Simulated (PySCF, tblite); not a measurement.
# C₅H₉FGe: geometry, infrared bands and NMR shifts

Wanted: the infrared bands and NMR shifts of C₅H₉FGe (`CC1=C[CH2][Ge@@H]([F])[CH2]1`), by calculation.

Programs: tblite 0.8.0 and PySCF 2.14.0, with density-fitted response routines of our own. Each step states its level of theory. These are calculated values for one molecule in the gas phase, unless marked as measured. Atoms count from 0, in the outputs and in this text.

## Step 1: The molecule as given

16 atoms, charge 0, multiplicity 1; geometry from: force field or distance geometry start.

Bonds of the start (Å): C0–C1 1.56, C1–C2 1.27, C2–C3 1.49, C3–Ge4 1.97, Ge4–F5 1.71, Ge4–C6 1.96, C6–C1 1.48, C0–H7 1.10, C0–H8 1.10, C0–H9 1.08, C2–H10 1.13, C3–H11 1.08, C3–H12 1.12, Ge4–H13 1.53, C6–H14 1.11, C6–H15 1.10.

## Step 2: Optimising the geometry with GFN2-xTB

What the job is given:

```
{"job": {"kind": "relax", "xc": "GFN2-xTB", "basis": "xTB"}, "charge": 0, "multiplicity": 1}
C      2.145700    -0.356500    -0.532100
C      0.627800    -0.108600    -0.289900
C     -0.215000    -1.046400    -0.443500
C     -1.658400    -0.785900    -0.209700
Ge    -1.467900     0.738800     1.029600
F     -1.140800     0.260200     2.642100
C      0.212100     1.235400     0.154200
H      2.722200     0.240100     0.186300
H      2.296100    -0.001700    -1.564900
H      2.394300    -1.402400    -0.436900
H      0.077900    -2.081100    -0.787400
H     -2.161700    -0.431900    -1.095500
H     -2.177900    -1.630300     0.310900
H     -2.574400     1.776100     0.852000
H      0.913700     1.710700     0.873200
H     -0.001200     1.892400    -0.699700
```

Run with:

```
$ OMP_NUM_THREADS=1 python probes_run.py task.json out
```

One launch serves the whole session: the jobs run in the order shown.

The program printed:

```text
step      E/eV     max force
  0    -597.09855    5.031
  1    -597.27983    3.884
  2    -597.44741    0.835
  3    -597.49150    0.631
  4    -597.53690    0.960
  5    -597.58947    0.645
  6    -597.61358    0.451
  7    -597.63686    0.306
  8    -597.64976    0.334
  9    -597.65855    0.282
 10    -597.66734    0.302
 11    -597.67630    0.267
 12    -597.68330    0.272
 13    -597.68799    0.155
 14    -597.69090    0.145
 15    -597.69296    0.116
 16    -597.69426    0.091
 17    -597.69496    0.073
 18    -597.69552    0.083
 19    -597.69617    0.079
 20    -597.69690    0.090
 21    -597.69770    0.074
 22    -597.69868    0.097
 23    -597.70004    0.116
 24    -597.70194    0.141
 25    -597.70416    0.145
 26    -597.70613    0.113
 27    -597.70764    0.099
 28    -597.70880    0.074
 29    -597.70981    0.096
 30    -597.71082    0.093
 31    -597.71182    0.081
 32    -597.71280    0.084
 33    -597.71373    0.068
 34    -597.71464    0.070
 35    -597.71555    0.078
 36    -597.71651    0.085
 37    -597.71761    0.089
 38    -597.71900    0.095
 39    -597.72089    0.127
 40    -597.72344    0.153
 41    -597.72661    0.165
 42    -597.73021    0.148
 43    -597.73115    0.267
 44    -597.73455    0.146
 45    -597.73630    0.101
 46    -597.73825    0.092
 47    -597.73963    0.081
 48    -597.74143    0.091
 49    -597.74269    0.086
 50    -597.74354    0.061
 51    -597.74408    0.065
 52    -597.74454    0.075
 53    -597.74498    0.050
 54    -597.74545    0.044
 55    -597.74571    0.043
 56    -597.74629    0.070
 57    -597.74676    0.070
 58    -597.74711    0.039
 59    -597.74725    0.026
 60    -597.74735    0.022
 61    -597.74745    0.031
 62    -597.74753    0.032
 63    -597.74761    0.024
 64    -597.74772    0.024
 65    -597.74781    0.021
 66    -597.74786    0.016
 67    -597.74790    0.013
 68    -597.74793    0.013
 69    -597.74798    0.019
 70    -597.74803    0.019
 71    -597.74807    0.013
 72    -597.74811    0.013
 73    -597.74813    0.011
 74    -597.74815    0.009
```

Step by step: (not every step is listed)

| step | energy from step 0 (eV) | largest force (eV/Å) |
| --- | --- | --- |
| 0 | 0.0000 | 5.0309 |
| 1 | -0.1813 | 3.8844 |
| 2 | -0.3489 | 0.8352 |
| 3 | -0.3929 | 0.6310 |
| 4 | -0.4383 | 0.9603 |
| 5 | -0.4909 | 0.6451 |
| 6 | -0.5150 | 0.4509 |
| 7 | -0.5383 | 0.3058 |
| 8 | -0.5512 | 0.3336 |
| 14 | -0.5924 | 0.1449 |
| 20 | -0.5983 | 0.0898 |
| 26 | -0.6076 | 0.1129 |
| 32 | -0.6142 | 0.0837 |
| 38 | -0.6205 | 0.0950 |
| 44 | -0.6360 | 0.1457 |
| 50 | -0.6450 | 0.0614 |
| 56 | -0.6477 | 0.0700 |
| 62 | -0.6490 | 0.0315 |
| 68 | -0.6494 | 0.0135 |
| 69 | -0.6494 | 0.0193 |
| 70 | -0.6495 | 0.0190 |
| 71 | -0.6495 | 0.0135 |
| 72 | -0.6496 | 0.0131 |
| 73 | -0.6496 | 0.0108 |
| 74 | -0.6496 | 0.0088 |

Distances of close pairs at the start and the end, largest changes first:

| bond | before (Å) | after (Å) | change (Å) |
| --- | --- | --- | --- |
| C0–C1 | 1.557 | 1.496 | -0.061 |
| Ge4–F5 | 1.714 | 1.772 | +0.058 |
| C1–C2 | 1.270 | 1.328 | +0.058 |
| C2–H10 | 1.129 | 1.081 | -0.048 |
| C1–C6 | 1.475 | 1.508 | +0.033 |
| Ge4–C6 | 1.958 | 1.988 | +0.030 |
| C3–H12 | 1.120 | 1.090 | -0.029 |
| C6–H14 | 1.111 | 1.090 | -0.021 |

The final coordinates are the input of the step that follows.

## Step 3: Harmonic vibrations with GFN2-xTB

What the job is given:

```
{"job": {"kind": "ir", "xc": "GFN2-xTB", "basis": "xTB"}, "charge": 0, "multiplicity": 1}
C      2.132234    -0.302532    -0.684987
C      0.693567    -0.138702    -0.308118
C     -0.214391    -1.097317    -0.450098
C     -1.645512    -0.904664    -0.039156
Ge    -1.591190     0.895822     0.803002
F     -1.642125     0.688365     2.561668
C      0.299899     1.197625     0.268884
H      2.760405    -0.235036     0.203287
H      2.440387     0.488203    -1.368740
H      2.303470    -1.265370    -1.159725
H      0.055684    -2.059978    -0.862371
H     -2.306353    -0.952384    -0.904899
H     -1.958425    -1.686689     0.653441
H     -2.684739     1.938949     0.646749
H      0.941053     1.460936     1.110695
H      0.408437     1.981716    -0.481041
```

The program printed:

```text
mode    cm-1     km/mol
  1      44.2      3.64
  2     129.1      3.14
  3     145.2      5.65
  4     153.5      6.61
  5     235.6      2.46
  6     300.6      9.33
  7     331.4     14.54
  8     406.3      1.66
  9     459.6    136.21
 10     512.6     46.92
 11     516.5     50.81
 12     598.3     26.67
 13     638.1     22.03
 14     681.8     59.22
 15     709.2     96.52
 16     728.9      2.37
 17     817.1      2.12
 18     863.3     12.35
 19     980.3      0.12
 20    1005.1     16.53
 21    1057.2     22.86
 22    1071.0      2.75
 23    1101.9      1.04
 24    1127.1      2.11
 25    1165.9     15.42
 26    1221.1     19.26
 27    1297.2      9.46
 28    1404.1      4.47
 29    1424.1      5.47
 30    1431.1      7.40
 31    1478.7      4.97
 32    1484.2      4.15
 33    1721.6     11.60
 34    1841.8    512.23
 35    2953.8     43.57
 36    2956.0     11.17
 37    2973.6      6.11
 38    2976.2     34.48
 39    2996.2     30.28
 40    3011.1     35.78
 41    3041.8     19.40
 42    3059.0     71.84
```

Which atoms move in the most intense modes:

| cm⁻¹ | km/mol | atoms |
| --- | --- | --- |
| 460 | 136.2 | F5 76 %, Ge4 20 % |
| 513 | 46.9 | C3 25 %, C2 14 %, Ge4 14 %, C0 14 % |
| 516 | 50.8 | H13 75 %, C3 11 % |
| 682 | 59.2 | C3 28 %, C6 18 %, C0 17 % |
| 709 | 96.5 | H12 17 %, C3 17 %, H11 17 %, H13 10 % |
| 1842 | 512.2 | H13 98 % |
| 2954 | 43.6 | H11 46 %, H12 35 % |
| 3059 | 71.8 | H10 90 % |

## Step 4: NMR shieldings: PBE0/pcSseg-1

Settings changed since step 3:

```diff
@@ -1,2 +1,2 @@
-{"job": {"kind": "ir", "xc": "GFN2-xTB", "basis": "xTB"}, "charge": 0, "multiplicity": 1}
+{"job": {"kind": "nmr", "xc": "PBE0", "basis": "pcSseg-1"}, "charge": 0, "multiplicity": 1}
 C      2.132234    -0.302532    -0.684987
```

Level: GIAO PBE0/pcSseg-1 NMR shielding, non-relativistic, gas phase.

The program printed:

```text
coarse grid: 60864 points
cycle   1  E = -2371.8340074876  dE =  5.266e-02  |g| = 1.106e+00  |ddm| = 3.759e+00
cycle   2  E = -2371.6655879902  dE =  1.684e-01  |g| = 1.503e+00  |ddm| = 1.672e+00
cycle   3  E = -2371.9691132794  dE = -3.035e-01  |g| = 2.194e-01  |ddm| = 1.153e+00
cycle   4  E = -2371.9756745791  dE = -6.561e-03  |g| = 7.170e-02  |ddm| = 1.855e-01
cycle   5  E = -2371.9764575036  dE = -7.829e-04  |g| = 9.799e-03  |ddm| = 6.322e-02
cycle   6  E = -2371.9764810597  dE = -2.356e-05  |g| = 3.382e-03  |ddm| = 1.329e-02
cycle   7  E = -2371.9764835870  dE = -2.527e-06  |g| = 5.894e-04  |ddm| = 3.046e-03
final grid: 129032 points
cycle   8  E = -2371.9764978421  dE = -2.855e-08  |g| = 6.624e-04  |ddm| = 2.385e-03
cycle   9  E = -2371.9764977603  dE =  8.175e-08  |g| = 9.094e-04  |ddm| = 1.472e-03
cycle  10  E = -2371.9764979306  dE = -1.703e-07  |g| = 1.401e-04  |ddm| = 8.350e-04
cycle  11  E = -2371.9764979355  dE = -4.926e-09  |g| = 2.151e-05  |ddm| = 1.458e-04
cycle  12  E = -2371.9764979356  dE = -8.185e-11  |g| = 3.831e-06  |ddm| = 2.171e-05
converged SCF energy = -2371.9764979356

GIAO shielding tensors (ppm)
atom      isotropic    diamagn.    paramagn.     s11        s22        s33       span
  0 C      161.281     245.305     -84.025    147.632    147.981    188.230     40.598
  1 C       40.646     262.254    -221.608    -68.248     49.161    141.025    209.273
  2 C       55.247     255.267    -200.019    -41.114     76.910    129.946    171.060
  3 C      159.612     254.799     -95.187    147.590    155.576    175.669     28.080
  4 Ge    1193.242    2752.931   -1559.689   1085.744   1211.630   1282.352    196.607
  5 F      397.231     476.423     -79.192    374.808    386.338    430.546     55.737
  6 C      158.133     253.342     -95.209    145.636    152.132    176.631     30.995
  7 H       29.733      28.860       0.873     25.885     27.824     35.490      9.604
  8 H       29.879      28.812       1.067     25.734     28.233     35.668      9.935
  9 H       29.568      29.688      -0.120     25.020     28.424     35.259     10.240
 10 H       25.704      33.531      -7.827     22.599     26.326     28.186      5.587
 11 H       29.752      29.950      -0.198     24.869     27.206     37.180     12.310
 12 H       29.595      29.883      -0.288     24.912     27.111     36.763     11.851
 13 H       25.248      26.989      -1.741     18.554     20.519     36.671     18.117
 14 H       29.885      31.097      -1.212     25.082     28.608     35.964     10.882
 15 H       30.043      30.909      -0.866     25.187     28.243     36.701     11.514
```

Wall time 33 s (1 thread of Arm Neoverse V1, shared host); peak memory 0.98 GiB.

The references, computed at this level on geometries of the same kind, shield at (ppm): ¹H TMS 31.72, ¹³C TMS 186.9, ¹⁹F CFCl3 170.9, ⁷³Ge GeMe4 1331. Their shielding less the atom's gives the shift. The references are single molecules in the gas phase, so shifts against H2O, NH3, PH3, H3PO4 or CFCl3 are not on the usual liquid scales and can be off by tens of ppm. Atoms listed in one row are averaged.

| atoms | environment | σ (ppm) | δ (ppm) |
| --- | --- | --- | --- |
| C1 | fully substituted alkene carbon | 40.6 | 146.3 |
| C2 | alkene CH | 55.2 | 131.7 |
| C6 | allylic sp3 CH2 bonded to Ge | 158.1 | 28.8 |
| C3 | allylic sp3 CH2 bonded to Ge | 159.6 | 27.3 |
| C0 | allylic methyl carbon | 161.3 | 25.6 |
| H13 | hydrogen on a germanium bonded to 2 C, F, in a 5-membered ring | 25.25 | 6.47 |
| H10 | hydrogen on an alkene CH | 25.70 | 6.01 |
| H12 | hydrogen on an allylic sp3 CH2 bonded to Ge | 29.60 | 2.12 |
| H7, H8, H9 | hydrogen on an allylic methyl carbon | 29.73 | 1.99 |
| H11 | hydrogen on an allylic sp3 CH2 bonded to Ge | 29.75 | 1.97 |
| H14 | hydrogen on an allylic sp3 CH2 bonded to Ge | 29.88 | 1.83 |
| H15 | hydrogen on an allylic sp3 CH2 bonded to Ge | 30.04 | 1.67 |
| Ge4 | germanium bonded to 2 C, F, H, in a 5-membered ring | 1193 | 138 |
| F5 | fluorine bonded to Ge | 397.2 | -226.3 |

The run also stored atomic charges by several schemes (e):

| atoms | Mulliken | IAO | Hirshfeld | ESP fit |
| --- | --- | --- | --- | --- |
| C0 | -0.13 | -0.42 | -0.12 | -0.75 |
| C1 | -0.40 | 0.02 | 0.00 | 0.28 |
| C2 | -0.06 | -0.17 | -0.07 | -0.22 |
| C3 | -0.46 | -0.53 | -0.15 | -0.30 |
| Ge4 | 0.97 | 1.05 | 0.47 | 0.55 |
| F5 | -0.51 | -0.54 | -0.28 | -0.36 |
| C6 | -0.44 | -0.53 | -0.15 | -0.38 |

Mayer bond orders: C0–C1 1.07, C1–C2 1.85, C2–C3 1.01, C3–Ge4 0.92, Ge4–F5 0.80, Ge4–C6 0.91, C6–C1 1.01.

Ring of atoms C1, C2, C3, Ge4, C6: NICS(0) -2.6, NICS(1) -3.3, NICS(1)zz -1.8 ppm (means of both faces).

## Step 5: Summary of results

| quantity | value |
| --- | --- |
| strongest single infrared mode (GFN2-xTB) | 1842 cm⁻¹, 512 km/mol |
| zero-point energy (GFN2-xTB) | 75.8 kcal/mol |
| ¹³C shifts against TMS (PBE0/pcSseg-1) | 146.3, 131.7, 28.8, 27.3, 25.6 ppm |
| ¹H shifts against TMS (PBE0/pcSseg-1, means over atoms taken as alike) | 6.47, 6.01, 2.12, 1.99, 1.97, 1.83, 1.67 ppm |
| ⁷³Ge shifts against GeMe4 (PBE0/pcSseg-1) | 138 ppm |
| ¹⁹F shifts against CFCl3 (PBE0/pcSseg-1) | -226.3 ppm |

Relaxing lowered the energy by 0.650 eV in 74 steps; the close pair that moved most is C0–C1, from 1.557 to 1.496 Å. No mode is imaginary among the 42: a minimum at this level. The strongest single mode, at 1842 cm⁻¹, moves mainly H13. Unscaled tight-binding wavenumbers are off by several per cent, some by more. Its intensities can rank the bands wrongly. At PBE0/pcSseg-1: The widest tensor belongs to C1: span 209 ppm, with a paramagnetic part of -222 ppm. Spin-orbit coupling is left out, which matters for shieldings and couplings at and beside the heavy atoms.
